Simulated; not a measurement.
# NaLaMnMoO6: relaxation of cell and atoms with PBE

NaLaMnMoO6:

```
Na La Mn Mo O
1.0
     5.10934   -0.00669    0.01056
    -0.23945    5.68925    0.00703
    -0.92899   -2.82542    5.11884
Na La Mn Mo O
1 1 1 1 6
Direct
  0.40776 0.38086 0.07519
  0.03690 0.66325 0.68598
  0.44271 0.04268 0.40638
  0.90251 0.96387 0.30442
  0.73627 0.69569 0.99417
  0.72288 0.91846 0.55299
  0.70112 0.27368 0.37292
  0.19224 0.75325 0.36660
  0.17926 0.03365 0.11672
  0.20034 0.27462 0.63197
```

The cell was built by a generator and needn't be a form met in nature.

- Program: an electronic-structure code
- Task: relaxation of cell and atoms
- Functional: PBE
- Potentials or basis: built-in PAW
- Cutoff: 420 eV (not typed: the program's choice for these potentials)
- k mesh: 4 × 4 × 4
- Occupations: fermi-dirac, width 0.05 eV
- Spin: collinear spin, ferromagnetic start
- Starting moments: [0.0, 0.0, 4.0, 1.0, 0.0, 0.0, 0.0, 0.0, 0.0, 0.0] μB
- Target pressure: 10 GPa
- Target pressure (GPa): 10

```yaml
Relaxed_volume: 12.56 Å³/atom
Relaxed_cell: a = 4.878 Å, b = 5.371 Å, c = 5.551 Å, α = 116.91°, β = 100.89°, γ = 93.37°
Space_group_after_relaxing_to_0.05_Å: P1 (No. 1)
Energy_change_on_relaxing_the_enthalpy_is_what_falls: +62.5 meV/atom
Ionic_steps: 16
Pressure_after_relaxing: 10.0 GPa
Largest_force_after_relaxing: 0.006 eV/Å
Band_gap_on_the_k_mesh: 1.07 eV, indirect (least direct gap 1.16 eV)
Net_moment: 3.00 μB per cell
Absolute_moment: 3.55 μB per cell
Site_moments: Na +0.00; La +0.01; Mn +2.43; Mo -0.10; O +0.02, +0.03, +0.01, +0.10 μB
```

Forces in eV/Å, atoms in the order of the input:
```
Na   0.000  0.000 -0.001
La  -0.003  0.003 -0.003
Mn  -0.003 -0.005  0.002
Mo   0.005  0.002 -0.004
O    0.001  0.000  0.001
O    0.000 -0.001  0.000
O    0.004  0.001  0.004
O   -0.001  0.003 -0.001
O   -0.005  0.000  0.000
O    0.002 -0.003  0.001
```

Step by step:
```
step  energy change (eV)  largest force (eV/Å)  volume (Å³)
   1              0.0000                0.0037       148.95
   2              0.6591                1.2766       131.91
   3              0.3045                0.4752       134.24
   4              0.3897                0.3392       130.63
   5              0.6215                0.4467       125.81
   6              0.5641                0.1727       126.19
   7              0.5727                0.1494       125.99
   8              0.5520                0.0918       126.31
   9              0.5538                0.0236       126.27
  10              0.5521                0.0119       126.30
  11              0.5834                0.0120       126.30
  12              0.6080                0.0728       125.87
  13              0.6253                0.0332       125.57
  14              0.6217                0.0129       125.63
  15              0.6227                0.0064       125.61
  16              0.6252                0.0063       125.61
```

Final structure:
```xyz
10
Lattice="4.8766 -0.0419 -0.0980 -0.2684 5.3638 0.0568 -0.9750 -2.6158 4.7985" Properties=species:S:1:pos:R:3 pbc="T T T"
Na    2.0418    1.8779    0.4428
La   -0.3282    1.7664    3.4057
Mn    1.7049   -0.8622    1.9704
Mo    3.7421    4.3426    1.3402
O     2.2035    1.2934    4.4983
O     2.7123    3.2654    2.5919
O     2.9929    0.5177    1.8959
O     0.3275    3.0110    1.4644
O     0.6462    0.1099    0.6572
O     0.2723   -0.4825    3.2031
```

Levels at points of the mesh, in eV from the valence-band top:
Spin up:
```csv
k point,band 42,band 43,band 44,band 45,band 46,band 47
"(0.00, 0.00, 0.00)",-1.15,-0.79,-0.40,1.19,1.45,2.10
"(0.00, 0.00, -0.50)",-1.14,-0.97,-0.41,1.14,1.53,2.06
"(0.00, -0.50, 0.00)",-1.13,-0.92,-0.38,1.27,1.60,1.97
"(0.00, -0.50, -0.50)",-1.13,-1.08,-0.33,1.16,1.42,2.09
"(-0.50, 0.00, 0.00)",-1.08,-1.00,-0.26,1.41,1.55,1.75
"(-0.50, 0.00, -0.50)",-1.01,-0.90,-0.33,1.45,1.48,1.81
"(-0.50, -0.50, 0.00)",-1.00,-0.95,-0.25,1.29,1.60,1.67
"(-0.50, -0.50, -0.50)",-0.98,-0.85,-0.21,1.27,1.42,1.67
```
Spin down:
```
              k point  band 37  band 38  band 39  band 40  band 41  band 42  band 43  band 44  band 45  band 46
   (0.00, 0.00, 0.00)    -2.83    -2.70    -2.24    -2.22    -0.36     1.07     1.41     1.43     1.75     1.92
  (0.00, 0.00, -0.50)    -2.98    -2.64    -2.36    -1.94    -0.44     1.12     1.40     1.53     1.70     1.77
  (0.00, -0.50, 0.00)    -3.00    -2.77    -2.50    -1.98    -0.42     1.14     1.46     1.51     1.76     1.94
 (0.00, -0.50, -0.50)    -2.96    -2.71    -2.38    -2.14    -0.35     1.10     1.40     1.55     1.76     1.83
  (-0.50, 0.00, 0.00)    -2.74    -2.60    -2.30    -2.15    -0.11     1.10     1.43     1.51     1.68     1.92
 (-0.50, 0.00, -0.50)    -2.67    -2.57    -2.25    -1.99    -0.15     1.28     1.35     1.65     1.69     1.83
 (-0.50, -0.50, 0.00)    -2.91    -2.78    -2.34    -2.11    -0.05     1.25     1.37     1.53     1.69     1.86
(-0.50, -0.50, -0.50)    -2.85    -2.58    -2.47    -2.27     0.00     1.16     1.34     1.47     1.65     1.91
```

Wall time 5.1 min on 8 threads of Intel(R) Xeon(R) Platinum 8175M CPU @ 2.50GHz (Skylake/Cascade Lake) (shared host), peak memory 1.1 GiB.

Caveat: the volume moved by over 15 %; the plane-wave basis is chosen anew once the cell has moved, so the energies of steps on either side of that aren't comparable; the pressure holds a Pulay correction of +0.6 GPa for the finite cutoff; spin-orbit coupling is left out, which moves the levels of the heavy elements; a cell with one magnetic atom can't hold antiferromagnetic order, which such compounds often take; the starting moments weren't kept. Expect the measured gap to be larger: semilocal functionals such as PBE lack the derivative discontinuity.
